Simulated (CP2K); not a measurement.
# InH3 (SMILES [InH3]): GFN2-xTB

Aim: the energy change on altering one bond length of InH3 at GFN2-xTB, from 2 runs. 

The calculation is run with CP2K 2026.2.

1 further run of the same task is left out (set aside as unsound or not needed). Runs told in other sessions of the task aren't counted.

**1. The system as given**

InH3 has 4 atoms, charge 0, and is taken as a singlet. As SMILES, `[InH3]`. The coordinates come from a PBE0-D4/def2-TZVP relaxation.

Bond lengths: In1–H2 1.724 Å, In1–H3 1.724 Å, In1–H4 1.724 Å. Angles: H2–In1–H3 120.0°, H2–In1–H4 120.0°, H3–In1–H4 120.0°.

**2. The energy at GFN2-xTB**

The input, mol.inp:

```
&GLOBAL
    PROJECT mol
    RUN_TYPE ENERGY
    PRINT_LEVEL MEDIUM
&END GLOBAL

&FORCE_EVAL
    METHOD Quickstep
    &DFT
        ! Quickstep
        &QS
            METHOD XTB
            EPS_DEFAULT 1.0E-10
            &XTB
                GFN_TYPE TBLITE
                &TBLITE
                    METHOD GFN2
                &END TBLITE
                CHECK_ATOMIC_CHARGES F
            &END XTB
        &END QS
        &POISSON
            PERIODIC NONE
            POISSON_SOLVER ANALYTIC
        &END POISSON
        &SCF
            SCF_GUESS ATOMIC
            EPS_SCF 1.0E-06
            MAX_SCF 150
            ADDED_MOS 4
            &DIAGONALIZATION
                ALGORITHM STANDARD
            &END DIAGONALIZATION
            &MIXING
                METHOD DIRECT_P_MIXING
                ALPHA 0.4
            &END MIXING
            &SMEAR ON
                METHOD FERMI_DIRAC
                ELECTRONIC_TEMPERATURE [K] 300
            &END SMEAR
        &END SCF
        ! extra output
        &PRINT
            &MOMENTS
                PERIODIC F
                REFERENCE COM
                MAX_MOMENT 1
            &END MOMENTS
            &MO ON
                ENERGIES T
                OCCUPATION_NUMBERS T
                NDIGITS 6
                &EACH
                    QS_SCF 0
                &END EACH
                ADD_LAST NUMERIC
            &END MO
            &HIRSHFELD OFF
            &END HIRSHFELD
        &END PRINT
    &END DFT
    ! structure
    &SUBSYS
        &CELL
            ABC 13.8 15 14
            PERIODIC NONE
        &END CELL
        &COORD
            In     7.100800     7.453900     7.316500
            H      7.502400     8.985000     7.999800
            H      5.991300     7.361700     6.000200
            H      7.808700     6.015000     7.949600
        &END COORD
    &END SUBSYS
&END FORCE_EVAL
```

Command:

```bash
OMP_NUM_THREADS=1 cp2k.psmp -i mol.inp -o mol.out
```

Output, shortened:

```text
CP2K| version string:                                       CP2K version 2026.2
[...]
 GLOBAL| Method name                                                        CP2K
[...]
 GLOBAL| Run type                                                         ENERGY
[...]
                             - Atoms:                                          4
[...]
                             - Spherical basis functions:                     12
[...]
 Number of electrons:                                                          6
[...]
  *** SCF run converged in    10 steps ***
[...]
  Fermi energy:                                                -0.28032897711620
[...]
 TB_DIPOLE| Moment [Debye]         -0.00009174      -0.00002688      -0.00014436
 TB_DIPOLE| Derivative [a.u.]       0.00000000       0.00000000       0.00000000
[...]
 ENERGY| Total FORCE_EVAL ( QS ) energy [hartree]             -2.689550048026066
[...]
```

Wall time 0.2 s (1 thread of Arm Neoverse V2, shared host).

**3. The distorted shape, same level**

The input, mol.inp:

```
&FORCE_EVAL
   METHOD QS
   &DFT
      CHARGE 0
      MULTIPLICITY 1
      &QS
         METHOD XTB
         EPS_DEFAULT 1.0E-10
         &XTB
            GFN_TYPE TBLITE
            &TBLITE
               METHOD GFN2
            &END TBLITE
            CHECK_ATOMIC_CHARGES F
         &END XTB
      &END QS
      &POISSON
         PERIODIC NONE
         POISSON_SOLVER ANALYTIC
      &END POISSON
      &SCF
         SCF_GUESS ATOMIC
         EPS_SCF 1.0E-06
         MAX_SCF 150
         ADDED_MOS 4
         &DIAGONALIZATION
            ALGORITHM STANDARD
         &END DIAGONALIZATION
         &MIXING
            METHOD DIRECT_P_MIXING
            ALPHA 0.4
         &END MIXING
         &SMEAR ON
            METHOD FERMI_DIRAC
            ELECTRONIC_TEMPERATURE [K] 300
         &END SMEAR
      &END SCF
      &PRINT
         &MOMENTS
            PERIODIC F
            REFERENCE COM
            MAX_MOMENT 1
         &END MOMENTS
         &MO ON
            ENERGIES T
            OCCUPATION_NUMBERS T
            NDIGITS 6
            &EACH
               QS_SCF 0
            &END EACH
            ADD_LAST NUMERIC
         &END MO
         &HIRSHFELD OFF
         &END HIRSHFELD
      &END PRINT
   &END DFT
   &SUBSYS
      &CELL
         ABC [angstrom] 14.4 16.1 14.5
         PERIODIC NONE
      &END CELL
      &COORD
         In     7.117640     8.579459     7.338360
         H      7.519240    10.110559     8.021660
         H      6.008140     8.487259     6.022060
         H      8.391860     5.989441     8.477940
      &END COORD
   &END SUBSYS
&END FORCE_EVAL

&GLOBAL
   PROJECT mol
   RUN_TYPE ENERGY
   PRINT_LEVEL MEDIUM
&END GLOBAL
```

Command:

```bash
OMP_NUM_THREADS=1 cp2k.psmp -i mol.inp -o mol.out
```

Output, shortened:

```text
CP2K| version string:                                       CP2K version 2026.2
[...]
 GLOBAL| Method name                                                        CP2K
[...]
 GLOBAL| Run type                                                         ENERGY
[...]
 GENERATE| WARNING:: No connections detected for Hydrogen - Atom Nr:         4 !
 GENERATE|  Preliminary Number of Bonds generated:                             0
 GENERATE|  Achieved consistency in connectivity generation.
[...]
                             - Atoms:                                          4
[...]
                             - Spherical basis functions:                     12
[...]
 Number of electrons:                                                          6
[...]
  *** SCF run converged in    17 steps ***
[...]
  Fermi energy:                                                -0.34435118109315
[...]
 TB_DIPOLE| Moment [Debye]         -0.97736437       1.98640894      -0.87414292
 TB_DIPOLE| Derivative [a.u.]       0.00000000       0.00000000       0.00000000
[...]
 ENERGY| Total FORCE_EVAL ( QS ) energy [hartree]             -2.619857401141226
[...]
```

Run time: 0.22 s. Hardware: 1 thread of Arm Neoverse V2, shared host.

**4. Results**

At GFN2-xTB:

| quantity | value |
| --- | --- |
| first shape: total energy | -2.68955 Eh |
| first shape: dipole moment (from atomic charges alone) | 0.00 D |
| first shape: HOMO energy | -11.56 eV |
| first shape: LUMO energy | -6.70 eV |
| first shape: HOMO–LUMO gap | 4.87 eV |
| first shape: dispersion energy | -2.56 kJ/mol |
| distorted shape: total energy | -2.61986 Eh |
| distorted shape: dipole moment (from atomic charges alone) | 2.38 D |
| distorted shape: HOMO energy | -9.83 eV |
| distorted shape: LUMO energy | -8.91 eV |
| distorted shape: HOMO–LUMO gap | 0.92 eV |
| distorted shape: dispersion energy | -3.54 kJ/mol |
| energy change with the In1–H4 bond stretched from 1.724 to 3.103 Å | 1.896 eV |

What this shows: One bond (distorted shape) is far stretched, which a spin-restricted single reference describes badly. With the In1–H4 bond stretched from 1.724 to 3.103 Å the energy rises by 1.90 eV (183 kJ/mol). The first shape isn't relaxed at this level, so the change isn't measured from a minimum. A restricted reference can't describe the breaking bond well at this length. The dipole (distorted shape) comes from point charges on the atoms alone, without atomic dipoles, so it is partial.
